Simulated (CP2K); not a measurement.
# C4H9Al (SMILES C=[C](C)[AlH][CH3]): GFN2-xTB, part 2 of 2

CP2K 2026.2. The steps go on from the part before.

**3. The distorted shape**

The input, molecule.xyz:

```xyz
14

C     -1.313912     0.477683     1.845022
C     -0.681881     0.348971     0.585350
C     -0.934767     1.239112    -0.558299
Al     0.775563    -1.014320     0.480800
C      1.775137    -1.336350    -1.280762
H     -2.174742     1.291481     1.804366
H     -1.162416    -0.143071     2.700327
H      0.051285     1.416245    -1.151309
H     -1.723281     0.841566    -1.114320
H     -1.242877     2.271046    -0.217147
H      1.013073    -1.959315     1.742004
H      2.381513    -2.015986    -1.079043
H      2.281551    -0.227794    -1.487697
H      1.022972    -1.492875    -2.018555
```

The input, job.py:

```python
import numpy as np
from ase.io import read
from ase.calculators.cp2k import CP2K

atoms = read("molecule.xyz")
atoms.set_cell([14.6, 14.3, 14.7])
atoms.center()
cp2k_input = """
&FORCE_EVAL
 METHOD Quickstep
 &DFT
  CHARGE 0
  MULTIPLICITY 1
  &QS
   METHOD XTB
   EPS_DEFAULT 1.0E-10
   &XTB
    GFN_TYPE TBLITE
    &TBLITE
     METHOD GFN2
    &END TBLITE
    CHECK_ATOMIC_CHARGES F
   &END XTB
  &END QS
  &POISSON
   PERIODIC NONE
   POISSON_SOLVER ANALYTIC
  &END POISSON
  &SCF
   SCF_GUESS ATOMIC
   EPS_SCF 1.0E-06
   MAX_SCF 150
   ADDED_MOS 4
   &DIAGONALIZATION
    ALGORITHM STANDARD
   &END DIAGONALIZATION
   &MIXING
    METHOD DIRECT_P_MIXING
    ALPHA 0.4
   &END MIXING
   &SMEAR ON
    METHOD FERMI_DIRAC
    ELECTRONIC_TEMPERATURE [K] 300
   &END SMEAR
  &END SCF
  &PRINT
   &MOMENTS
    PERIODIC F
    REFERENCE COM
    MAX_MOMENT 1
   &END MOMENTS
   &MO ON
    ENERGIES T
    OCCUPATION_NUMBERS T
    NDIGITS 6
    &EACH
     QS_SCF 0
    &END EACH
    ADD_LAST NUMERIC
   &END MO
   &HIRSHFELD OFF
   &END HIRSHFELD
  &END PRINT
 &END DFT
 &SUBSYS
 &END SUBSYS
&END FORCE_EVAL
"""
calculator = CP2K(command="cp2k.psmp -s", label="calc", inp=cp2k_input, basis_set=None, basis_set_file=None, potential_file=None, pseudo_potential=None, xc=None, cutoff=None, max_scf=None, charge=None, uks=False,
            force_eval_method=None, print_level="LOW", poisson_solver=None, stress_tensor=False)
atoms.calc = calculator
print("E / eV:", round(atoms.get_potential_energy(), 6))
forces = atoms.get_forces()
print(np.array2string(forces, precision=5, suppress_small=True))
print("largest force / (eV/A): %.4f" % np.linalg.norm(forces, axis=1).max())
```

Run with:

```sh
OMP_NUM_THREADS=1 python job.py
```

Output:

```text
E / eV: -383.591262
[[-0.59313  1.92108 -4.44472]
 [-0.36706 -0.80632  4.28135]
 [ 1.83264  2.46286  0.45411]
 [-0.09885 -0.22353 -0.25909]
 [-4.62217  8.58063  0.29305]
 [ 1.61241 -1.59034  0.81954]
 [ 0.05019 -0.08993 -0.00856]
 [-1.71145 -0.5927   0.59053]
 [-0.85229 -0.5042  -1.31344]
 [ 0.14086 -0.84662 -0.25809]
 [-0.05166  0.31422 -0.24351]
 [ 5.54061 -5.74824  0.81232]
 [-0.76383 -2.58391  0.13637]
 [-0.11626 -0.29298 -0.85986]]
largest force / (eV/A): 9.7508
```

calc.out:

```text
CP2K| version string:                                       CP2K version 2026.2
 CP2K| Input file name                                                  calc.inp

 GLOBAL| Basis set file name                                           BASIS_SET
 GLOBAL| Potential file name                                           POTENTIAL
 GLOBAL| Coordinate file name                                      __STD_INPUT__
 GLOBAL| Method name                                                        CP2K
 GLOBAL| Project name                                                       calc
 GLOBAL| Run type                                                   ENERGY_FORCE
 GLOBAL| FFT library                                                       FFTW3
 GLOBAL| Diagonalization library                                       ScaLAPACK
 GLOBAL| Global print level                                                  LOW
 GLOBAL| Total number of message passing processes                             1
 GLOBAL| Number of threads for this process                                    1
 GLOBAL| CPU model name                                                  UNKNOWN

 GENERATE|  Preliminary Number of Bonds generated:                             0
 GENERATE|  Achieved consistency in connectivity generation.

 *** WARNING in qs_kind_types.F:2330 :: Information provided in the input ***
 *** file regarding BASIS for KIND <C> will be ignored!                   ***

 *** WARNING in qs_kind_types.F:2330 :: Information provided in the input ***
 *** file regarding BASIS for KIND <Al> will be ignored!                  ***

 *** WARNING in qs_kind_types.F:2330 :: Information provided in the input ***
 *** file regarding BASIS for KIND <H> will be ignored!                   ***

                  #####   #####        #     #   #     #       #
                 #     # #     #      #    ##### #     #   # #####  ####
                 #     # #           #       #   ###   #       #   #    #
                 #     #  #####     #        #   #  #  #   #   #   ######
                 #   # #       #   #         #   #   # #   #   #   #
                 #    #  #     #  #          #   #  #  # # #   #    #   #
                  #### #  #####  #           #   ###   ##  #   #     ###

                                   GFN2-xTB
                                 Version 0.0

 TOTAL NUMBERS AND MAXIMUM NUMBERS

  Total number of            - Atomic kinds:                                   3
                             - Atoms:                                         14
                             - Shell sets:                                    20
                             - Shells:                                        20
                             - Primitive Cartesian functions:                 70
                             - Cartesian basis functions:                     35
                             - Spherical basis functions:                     34

  Maximum angular momentum of the orbital basis functions:                     2

 SCF PARAMETERS         Density guess:                                    ATOMIC
                        --------------------------------------------------------
                        max_scf:                                             150
                        max_scf_history:                                       0
                        max_diis:                                              4
                        --------------------------------------------------------
                        eps_scf:                                        1.00E-06
                        eps_scf_history:                                0.00E+00
                        eps_diis:                                       1.00E-01
                        eps_eigval:                                     1.00E-05
                        --------------------------------------------------------
                        level_shift [a.u.]:                             0.000000
                        added MOs                                        20    0
                        --------------------------------------------------------
                        Mixing method:                           DIRECT_P_MIXING
                        --------------------------------------------------------
                        Smear method:                                FERMI_DIRAC
                        Electronic temperature [K]:                        300.0
                        Electronic temperature [a.u.]:                  9.50E-04
                        Accuracy threshold:                             1.00E-10
                        --------------------------------------------------------
                        No outer SCF

 Extrapolation method: initial_guess

 Number of electrons:                                                         28
 Number of occupied orbitals:                                                 14
 Number of molecular orbitals:                                                34

 Number of orbital functions:                                                 34
 Number of independent orbital functions:                                     34

 SCF WAVEFUNCTION OPTIMIZATION

  Step     Update method      Time    Convergence         Total energy    Change
  ------------------------------------------------------------------------------
     1 TBLite/Diag 0.40E+00    0.0     1.43712963       -12.0788407019 -1.21E+01
     2 TBLite/Diag 0.40E+00    0.0     1.41463493       -13.4459986571 -1.37E+00
     3 TBLite/Diag 0.40E+00    0.0     0.30734321       -13.9989019930 -5.53E-01
     4 TBLite/Diag 0.40E+00    0.0     0.12477693       -14.0790193848 -8.01E-02
     5 TBLite/Diag 0.40E+00    0.0     0.06310470       -14.0843228088 -5.30E-03
     6 TBLite/Diag 0.40E+00    0.0     0.03907080       -14.0877103876 -3.39E-03
     7 TBLite/Diag 0.40E+00    0.0     0.02085192       -14.0944924565 -6.78E-03
     8 TBLite/Diag 0.40E+00    0.0     0.02388378       -14.0966783602 -2.19E-03
     9 TBLite/Diag 0.40E+00    0.0     0.00540857       -14.0966890994 -1.07E-05
    10 TBLite/Diag 0.40E+00    0.0     0.00281020       -14.0967182800 -2.92E-05
    11 TBLite/Diag 0.40E+00    0.0     0.00077351       -14.0967199666 -1.69E-06
    12 TBLite/Diag 0.40E+00    0.0     0.00031876       -14.0967198319  1.35E-07
    13 TBLite/Diag 0.40E+00    0.0     0.00021654       -14.0967201217 -2.90E-07
    14 TBLite/Diag 0.40E+00    0.0     0.00004228       -14.0967201265 -4.74E-09
    15 TBLite/Diag 0.40E+00    0.0     0.00001450       -14.0967201266 -1.74E-10
    16 TBLite/Diag 0.40E+00    0.0     0.00000873       -14.0967201268 -1.40E-10
    17 TBLite/Diag 0.40E+00    0.0     0.00000378       -14.0967201268 -4.27E-11
    18 TBLite/Diag 0.40E+00    0.0     0.00000050       -14.0967201268 -5.63E-13

  *** SCF run converged in    18 steps ***

  Core Hamiltonian energy:                                    -14.34845226332172
  Repulsive potential energy:                                   0.22310273694097
  Electrostatic energy:                                         0.03587048675616
  Self-consistent dispersion energy:                           -0.00726043124156
  Non-self consistent dispersion energy:                        0.00001934404864
  Correction for halogen bonding:                               0.00000000000000
  Electronic entropic energy:                                  -0.00000000000000
  Fermi energy:                                                -0.26247931453815

  Total energy:                                               -14.09672012681752
  Total energy (extrapolated to T->0):                        -14.09672012681752

 TB_DIPOLE| Dipole type                                             non-periodic
 TB_DIPOLE| Ref. Point [Bohr]      13.76814297      12.85199884      13.67780485
 TB_DIPOLE| Moment [a.u.]           0.08746315       0.07847754      -0.47646850
 TB_DIPOLE| Moment [Debye]          0.22230914       0.19946998      -1.21106201
 TB_DIPOLE| Derivative [a.u.]       0.00000000       0.00000000       0.00000000

 MO| EIGENVALUES AND OCCUPATION NUMBERS
 MO|
 MO|  Index      Eigenvalue [a.u.]        Eigenvalue [eV]             Occupation
 MO|      1              -0.600916             -16.351742               2.000000
 MO|      2              -0.572391             -15.575550               2.000000
 MO|      3              -0.568005             -15.456207               2.000000
 MO|      4              -0.518553             -14.110546               2.000000
 MO|      5              -0.489988             -13.333254               2.000000
 MO|      6              -0.482183             -13.120868               2.000000
 MO|      7              -0.471417             -12.827917               2.000000
 MO|      8              -0.462100             -12.574392               2.000000
 MO|      9              -0.456668             -12.426578               2.000000
 MO|     10              -0.447833             -12.186163               2.000000
 MO|     11              -0.435859             -11.860339               2.000000
 MO|     12              -0.377393             -10.269393               2.000000
 MO|     13              -0.374696             -10.196000               2.000000
 MO|     14              -0.355291              -9.667961               2.000000
 MO|     15              -0.229553              -6.246462               0.000000
 MO|     16              -0.203198              -5.529294               0.000000
 MO|     17              -0.171767              -4.674017               0.000000
 MO|     18              -0.129945              -3.535990               0.000000
 MO|     19              -0.094288              -2.565697               0.000000
 MO|     20              -0.066682              -1.814504               0.000000
 MO|     21              -0.015658              -0.426081               0.000000
 MO|     22               0.040139               1.092248               0.000000
 MO|     23               0.066066               1.797760               0.000000
 MO|     24               0.103780               2.823999               0.000000
 MO|     25               0.152949               4.161964               0.000000
 MO|     26               0.163836               4.458204               0.000000
 MO|     27               0.259113               7.050834               0.000000
 MO|     28               0.294148               8.004182               0.000000
 MO|     29               0.313959               8.543246               0.000000
 MO|     30               0.393901              10.718583               0.000000
 MO|     31               0.437319              11.900050               0.000000
 MO|     32               0.546157              14.861678               0.000000
 MO|     33               0.671509              18.272700               0.000000
 MO|     34               0.920963              25.060682               0.000000
 MO| Sum:                                                              28.000000
 MO| E(Fermi):           -0.262479 a.u.         -7.142425 eV
 MO| Band gap:            0.125738 a.u.          3.421499 eV

 ENERGY| Total FORCE_EVAL ( QS ) energy [hartree]            -14.096720126817520

 -------------------------------------------------------------------------------
 -                                                                             -
 -                                T I M I N G                                  -
 -                                                                             -
 -------------------------------------------------------------------------------
 SUBROUTINE                       CALLS  ASD         SELF TIME        TOTAL TIME
                                MAXIMUM       AVERAGE  MAXIMUM  AVERAGE  MAXIMUM
 CP2K                                 1  1.0    0.034    0.034    0.085    0.085
 qs_forces                            1  2.0    0.000    0.000    0.041    0.041
 qs_energies                          1  3.0    0.000    0.000    0.038    0.038
 scf_env_do_scf                       1  4.0    0.000    0.000    0.034    0.034
 scf_env_do_scf_inner_loop           18  5.0    0.004    0.004    0.034    0.034
 qs_scf_new_mos                      18  6.0    0.000    0.000    0.020    0.020
 cp_dbcsr_plus_fm_fm_t               20  7.9    0.000    0.000    0.011    0.011
 calculate_dm_sparse                 19  7.0    0.000    0.000    0.011    0.011
 dbcsr_multiply_generic              20  8.9    0.001    0.001    0.008    0.008
 rebuild_ks_matrix                   19  6.8    0.000    0.000    0.008    0.008
 build_tblite_ks_matrix              19  7.8    0.008    0.008    0.008    0.008
 qs_ks_update_qs_env                 18  6.0    0.000    0.000    0.007    0.007
 read_input                           1  2.0    0.004    0.004    0.006    0.006
 copy_dbcsr_to_fm                    37  7.4    0.000    0.000    0.005    0.005
 dbcsr_complete_redistribute         77  9.2    0.003    0.003    0.004    0.004
 -------------------------------------------------------------------------------

 -------------------------------------------------------------------------------
```

It took 0.7 s on 1 thread of Arm Neoverse V2, shared host.

**4. Summary of results**

What follows sums up all 2 parts.

At GFN2-xTB:

| quantity | value |
| --- | --- |
| first shape: total energy | -14.13973 Eh |
| first shape: dipole moment (from atomic charges alone) | 1.41 D |
| first shape: HOMO energy | -9.72 eV |
| first shape: LUMO energy | -5.83 eV |
| first shape: HOMO–LUMO gap | 3.89 eV |
| distorted shape: total energy | -14.09672 Eh |
| distorted shape: dipole moment (from atomic charges alone) | 1.25 D |
| distorted shape: HOMO energy | -9.67 eV |
| distorted shape: LUMO energy | -6.25 eV |
| distorted shape: HOMO–LUMO gap | 3.42 eV |
| energy change with the atoms displaced | 1.170 eV |

What this shows: With the atoms displaced the energy rises by 1.17 eV (27 kcal/mol). The first shape isn't relaxed at this level, so the change isn't measured from a minimum. The dipole (first shape) comes from point charges on the atoms alone, without atomic dipoles, so it is partial. The dipole (distorted shape) comes from point charges on the atoms alone, without atomic dipoles, so it is partial.
